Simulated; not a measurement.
# Cu + FLi (LiCuF) radical: an exchange reaction of three atoms

How does the energy of Cu + FLi (the system Cu + FLi), spin multiplicity 2 change over two coordinates at once? A grid of runs gives the map.

Method: UKS PBE0-D4/def2-TZVPD; program: unnamed code.

## (1) The part Cu radical alone, at the geometry typed

Contents of input.yaml:

```yaml
crystal:
  periodic: [false, false, false]
  atoms:
    - { symbol: Cu, position_ang: [0.0, 0.0, 0.0] }
magnetization:
  spin_polarized: true
  initial_magnetization: 1
basis:
  gaussian: { orbitals: def2-TZVPD }
hamiltonian:
  xc: pbe0
```

Launch:

```bash
$ dft run input.yaml --threads 1 --pin off --max-ram 2560MiB --backend cpu --events-out ev --progress --plain --runs-dir out
```

The log of the run:

```text
Warning: RAYON_NUM_THREADS=1 ignored (pool sized by the plan → 1); use --threads N
Engine: dft, aarch64-unknown-linux-gnu
Functional definition: PBE0
  parameter a = 0.25
  parameter kappa = 0.804
  parameter beta = 0.06672455060314922
  exchange = (1 - a)*pbe_x(kappa = kappa, mu = beta*pi^2/3) + a*exact_x
  correlation = pbe_c(beta = beta)
323 factors; integrals over basis functions are off by at most 1.3e-4 eV
mean field evaluation 1: about -44629.7293 eV, gradient 4.6e1 eV
mean field evaluation 2: about -44378.8289 eV, gradient 3.1e2 eV
mean field evaluation 4: about -44633.2576 eV, gradient 5.6e0 eV
mean field evaluation 8: about -44633.3188 eV, gradient 2.4e-2 eV
mean field evaluation 16: about -44633.3188 eV, gradient 3.2e-5 eV
mean field -44633.31883893 eV, -1640.2442137806 hartree, gradient 3.2e-5 eV, S^2 0.752149; 0 other end points of the search recorded, 0 dependent functions left out
reference -44633.31886553 eV, -1640.2442147580 hartree; 15, 14 occupied and 33, 34 virtual orbitals, 323 factors
Total energy: -44633.31886553 eV, -1640.2442147580 hartree
```

Run time: 1.2 s. Hardware: 1 thread of Arm Neoverse V2, shared host; peak memory 0.091 GiB.

## (2) Reference run: LiF, relaxed

Contents of input.yaml:

```yaml
crystal:
  periodic: [false, false, false]
  atoms:
    - { symbol: F, position_ang: [0.0, 0.0, 0.0] }
    - { symbol: Li, position_ang: [1.88, 0.0, 0.0] }
basis:
  gaussian: { orbitals: def2-TZVPD }
hamiltonian:
  xc: pbe0
  dispersion: d4
output:
  forces: true
relax:
  f_tol: 0.003
  max_steps: 120
```

Launch:

```bash
$ dft run input.yaml --threads 1 --pin off --max-ram 2560MiB --backend cpu --events-out ev --progress --plain --runs-dir out
```

The log of the run, shortened:

```text
Warning: RAYON_NUM_THREADS=1 ignored (pool sized by the plan → 1); use --threads N
[...]
[... 1 set-up line as earlier in the session ...]
[...]
362 factors; their error is unknown
[...]
mean field -2920.74226649 eV, -107.3352985434 hartree, gradient 1.1e-5 eV, S^2 0.000000; 0 other end points of the search recorded, 0 dependent functions left out
[...]
reference -2920.74229416 eV, -107.3352995602 hartree; 6, 6 occupied and 51, 51 virtual orbitals, 362 factors
relax step   1: F+E_penalty+E_count = -2920.74780501 eV  Δ(F+E_penalty+E_count) = +0.000e0 eV  max|allowed force component| = 2.310e0 eV/Å  Δτ_max = 0.0000 Å  (23 SCF iters, accepted)
[...]
relax step   5: F+E_penalty+E_count = -2921.20967306 eV  Δ(F+E_penalty+E_count) = -2.150e-3 eV  max|allowed force component| = 2.381e-2 eV/Å  Δτ_max = 0.0077 Å  (24 SCF iters, accepted)
[...]
relax step   6: F+E_penalty+E_count = -2921.20969142 eV  Δ(F+E_penalty+E_count) = -1.837e-5 eV  max|allowed force component| = 2.264e-3 eV/Å  Δτ_max = 0.0009 Å  (17 SCF iters, accepted)
362 factors; their error is unknown
[...]
mean field -2921.20413293 eV, -107.3522718218 hartree, gradient 4.5e-5 eV, S^2 0.000000; 1 other end points of the search recorded, 0 dependent functions left out
[...]
reference -2921.20415835 eV, -107.3522727560 hartree; 6, 6 occupied and 51, 51 virtual orbitals, 362 factors
Total energy: -2921.20971684 eV, -107.3524770269 hartree
Atom 0 at     0.156102     0.000000     0.000000 Å, force    -0.002264     0.000000     0.000000 eV/Å
Atom 1 at     1.723898    -0.000000    -0.000000 Å, force     0.002264     0.000000    -0.000000 eV/Å
Dipole moment:     1.301753     0.000000     0.000000 e Å
```

Run time: 3.3 s. Hardware: 1 thread of Arm Neoverse V2, shared host; peak memory 0.093 GiB.

Relaxation path:

```tsv
step	energy from step 1 (eV)	largest force component (eV/Å)
1	0.0000	2.3098
2	-0.3533	1.4696
3	-0.3740	1.9565
4	-0.4597	0.2509
5	-0.4619	0.0238
6	-0.4619	0.0023
```

The bond:

```tsv
bond	before (Å)	after (Å)	change (Å)
F1–Li2	1.880	1.568	-0.312
```

## (3) Plan of the scan

First coordinate, distance Cu1–F2: 12 values from 1.536 to 3.136 Å. Second coordinate, distance F2–Li3: 12 values from 1.504 to 3.104 Å.

Nothing else is relaxed (the angle Cu1–F2–Li3 is fixed at 180 degrees). Energies count from Cu far from the relaxed FLi (each part in its own basis). Points are written as (first, second).

Of the runs on the grid, 3 are shown in the steps below; the others differ only in the two coordinates.

## (4) Point (1.966 Å, 2.393 Å)

Contents of input.yaml:

```yaml
crystal:
  periodic: [false, false, false]
  atoms:
    - { symbol: Cu, position_ang: [-1.966, 0.0, 0.0] }
    - { symbol: F, position_ang: [0.0, 0.0, 0.0] }
    - { symbol: Li, position_ang: [2.393, 0.0, 0.0] }
magnetization:
  spin_polarized: true
  initial_magnetization: 1
basis:
  gaussian: { orbitals: def2-TZVPD }
hamiltonian:
  xc: pbe0
  dispersion: d4
output:
  forces: true
```

Launch:

```bash
$ dft run input.yaml --threads 1 --pin off --max-ram 2560MiB --backend cpu --events-out ev --progress --plain --runs-dir out
```

The log of the run, shortened:

```text
Warning: RAYON_NUM_THREADS=1 ignored (pool sized by the plan → 1); use --threads N
[...]
[... 1 set-up line as earlier in the session ...]
[...]
910 factors; their error is unknown
[...]
mean field -47553.83901438 eV, -1747.5713506287 hartree, gradient 4.6e-5 eV, S^2 0.752382; 2 other end points of the search recorded, 0 dependent functions left out
[...]
reference -47553.83904923 eV, -1747.5713519092 hartree; 21, 20 occupied and 84, 85 virtual orbitals, 910 factors
Total energy: -47553.88898541 eV, -1747.5731870303 hartree
Atom 0 at    -1.966000     0.000000     0.000000 Å, force     0.685351     0.000000     0.000000 eV/Å
Atom 1 at     0.000000     0.000000     0.000000 Å, force     0.658945    -0.000000    -0.000000 eV/Å
Atom 2 at     2.393000     0.000000     0.000000 Å, force    -1.344296     0.000000     0.000000 eV/Å
Dipole moment:     1.020892     0.000000    -0.000000 e Å
```

Wall time 9.7 s (1 thread of Arm Neoverse V2, shared host); peak memory 0.24 GiB.

That is 14.7 kcal/mol from the zero.

## (5) The run at (2.110 Å, 1.575 Å)

Contents of input.yaml:

```yaml
crystal:
  periodic: [false, false, false]
  atoms:
    - { symbol: Cu, position_ang: [-2.11, 0.0, 0.0] }
    - { symbol: F, position_ang: [0.0, 0.0, 0.0] }
    - { symbol: Li, position_ang: [1.575, 0.0, 0.0] }
magnetization:
  spin_polarized: true
  initial_magnetization: 1
basis:
  gaussian: { orbitals: def2-TZVPD }
hamiltonian:
  xc: pbe0
  dispersion: d4
output:
  forces: true
```

Launch:

```bash
$ dft run input.yaml --threads 1 --pin off --max-ram 2560MiB --backend cpu --events-out ev --progress --plain --runs-dir out
```

The log of the run, shortened:

```text
Warning: RAYON_NUM_THREADS=1 ignored (pool sized by the plan → 1); use --threads N
[...]
[... 1 set-up line as earlier in the session ...]
[...]
910 factors; their error is unknown
[...]
mean field -47554.99126471 eV, -1747.6136950474 hartree, gradient 2.3e-5 eV, S^2 0.752925; 0 other end points of the search recorded, 0 dependent functions left out
[...]
reference -47554.99130648 eV, -1747.6136965824 hartree; 21, 20 occupied and 84, 85 virtual orbitals, 910 factors
Total energy: -47555.02717555 eV, -1747.6150147463 hartree
Atom 0 at    -2.110000     0.000000     0.000000 Å, force     0.170167     0.000000    -0.000000 eV/Å
Atom 1 at     0.000000     0.000000     0.000000 Å, force    -0.420376    -0.000000     0.000000 eV/Å
Atom 2 at     1.575000     0.000000     0.000000 Å, force     0.250209     0.000000    -0.000000 eV/Å
Dipole moment:     1.910203    -0.000000    -0.000000 e Å
```

Wall time 5.7 s (1 thread of Arm Neoverse V2, shared host); peak memory 0.24 GiB.

That is −11.5 kcal/mol from the zero.

## (6) The run at (2.769 Å, 2.232 Å)

Contents of input.yaml:

```yaml
crystal:
  periodic: [false, false, false]
  atoms:
    - { symbol: Cu, position_ang: [-2.769, 0.0, 0.0] }
    - { symbol: F, position_ang: [0.0, 0.0, 0.0] }
    - { symbol: Li, position_ang: [2.232, 0.0, 0.0] }
magnetization:
  spin_polarized: true
  initial_magnetization: 1
basis:
  gaussian: { orbitals: def2-TZVPD }
hamiltonian:
  xc: pbe0
  dispersion: d4
output:
  forces: true
```

Launch:

```bash
$ dft run input.yaml --threads 1 --pin off --max-ram 2560MiB --backend cpu --events-out ev --progress --plain --runs-dir out
```

The log of the run, shortened:

```text
Warning: RAYON_NUM_THREADS=1 ignored (pool sized by the plan → 1); use --threads N
[...]
[... 1 set-up line as earlier in the session ...]
[...]
910 factors; their error is unknown
[...]
mean field -47553.49820854 eV, -1747.5588262451 hartree, gradient 6.7e-5 eV, S^2 0.752790; 2 other end points of the search recorded, 0 dependent functions left out
[...]
reference -47553.49825656 eV, -1747.5588280098 hartree; 21, 20 occupied and 84, 85 virtual orbitals, 910 factors
Total energy: -47553.53400469 eV, -1747.5601417294 hartree
Atom 0 at    -2.769000     0.000000     0.000000 Å, force     0.482418    -0.000000    -0.000000 eV/Å
Atom 1 at     0.000000     0.000000     0.000000 Å, force     1.800827     0.000000     0.000000 eV/Å
Atom 2 at     2.232000     0.000000     0.000000 Å, force    -2.283245    -0.000000    -0.000000 eV/Å
Dipole moment:     2.337311    -0.000000     0.000000 e Å
```

Wall time 6.2 s (1 thread of Arm Neoverse V2, shared host); peak memory 0.23 GiB.

That is 22.9 kcal/mol from the zero.

## (7) The map

144 points were computed. Energies in kcal/mol, from Cu far from the relaxed FLi (each part in its own basis):

```tsv
distance F2–Li3 (Å) ↓, distance Cu1–F2 (Å) →	1.536	1.607	1.710	1.832	1.966	2.110	2.264	2.425	2.594	2.769	2.950	3.136
3.104	51.2	39.2	30.8	28.8	31.4	36.5	42.6	48.7	54.1	58.6	62.2	64.8
2.918	49.2	37.1	28.3	25.9	28.1	32.8	38.4	44.0	49.0	53.0	56.1	58.2
2.737	46.9	34.4	25.3	22.5	24.3	28.4	33.5	38.6	43.0	46.5	49.0	50.9
2.562	44.0	31.3	21.8	18.5	19.7	23.3	27.8	32.3	36.1	39.1	41.2	42.9
2.393	40.9	27.8	17.8	14.0	14.7	17.8	21.6	25.4	28.6	31.1	33.0	34.6
2.232	37.5	24.1	13.6	9.3	9.4	11.8	15.0	18.1	20.7	22.9	24.7	26.1
2.078	33.6	19.8	8.9	4.0	3.5	5.2	7.7	10.3	12.6	14.6	16.3	17.6
1.934	29.9	15.7	4.2	−1.2	−2.3	−1.3	0.7	2.9	5.0	6.8	8.3	9.5
1.800	26.9	12.3	0.3	−5.7	−7.4	−6.9	−5.3	−3.4	−1.4	0.3	1.7	2.8
1.678	25.4	10.5	−1.9	−8.5	−10.7	−10.6	−9.3	−7.5	−5.8	−4.2	−2.9	−1.8
1.575	26.3	11.1	−1.7	−8.8	−11.4	−11.5	−10.4	−8.8	−7.2	−5.7	−4.4	−3.4
1.504	28.8	13.4	0.3	−7.0	−9.8	−10.1	−9.2	−7.7	−6.1	−4.7	−3.5	−2.5
```

On the same grid, dipole moment (D):

```
distance F2–Li3 (Å) ↓, distance Cu1–F2 (Å) →  1.536  1.607  1.710  1.832  1.966  2.110  2.264  2.425  2.594  2.769  2.950  3.136
                                       3.104    1.3    0.8    0.1    0.8    1.9    3.1    4.4    5.7    7.2    8.8   10.4   12.2
                                       2.918    0.7    0.2    0.5    1.5    2.6    3.8    5.1    6.6    8.1    9.8   11.7   13.3
                                       2.737    0.1    0.4    1.2    2.2    3.3    4.5    5.9    7.5    9.2   11.1   12.6   13.1
                                       2.562    0.5    1.1    1.9    2.9    4.1    5.4    6.9    8.6   10.4   12.0   12.4   12.4
                                       2.393    1.2    1.8    2.6    3.7    4.9    6.3    7.9    9.8   11.4   11.8   11.8   11.6
                                       2.232    1.9    2.5    3.4    4.5    5.8    7.3    9.1   10.7   11.3   11.2   11.0   10.8
                                       2.078    2.7    3.3    4.2    5.4    6.8    8.4   10.1   10.7   10.7   10.5   10.3   10.1
                                       1.934    3.4    4.1    5.1    6.3    7.8    9.4   10.2   10.3   10.1    9.8    9.6    9.4
                                       1.800    4.2    4.9    6.0    7.3    8.7    9.7    9.9    9.7    9.5    9.2    8.9    8.7
                                       1.678    5.0    5.7    6.8    8.1    9.1    9.5    9.4    9.2    8.9    8.6    8.4    8.1
                                       1.575    5.7    6.5    7.6    8.6    9.1    9.2    9.0    8.7    8.4    8.1    7.9    7.6
                                       1.504    6.3    7.0    8.0    8.7    9.0    8.9    8.7    8.4    8.1    7.8    7.5    7.3
```

## (8) Summary of results

```
               quantity                                                                             value
           lowest point                                                (2.110 Å, 1.575 Å), −11.5 kcal/mol
 highest computed point                                (3.136 Å, 3.104 Å), 76.3 kcal/mol above the lowest
      dipole moment (D)  0.1 at (1.710 Å, 3.104 Å) to 13.3 at (3.136 Å, 2.918 Å); 9.2 at the lowest point
time for the whole task                                                   23 min on 1 thread, shared host
```

In words: The lowest computed point is at (2.110 Å, 1.575 Å), −11.5 kcal/mol from Cu far from the relaxed FLi (each part in its own basis). No other kind of well shows on this grid. The highest computed point, (3.136 Å, 3.104 Å), lies 76.3 kcal/mol above the lowest. Round the minimum the two coordinates are nearly uncoupled.
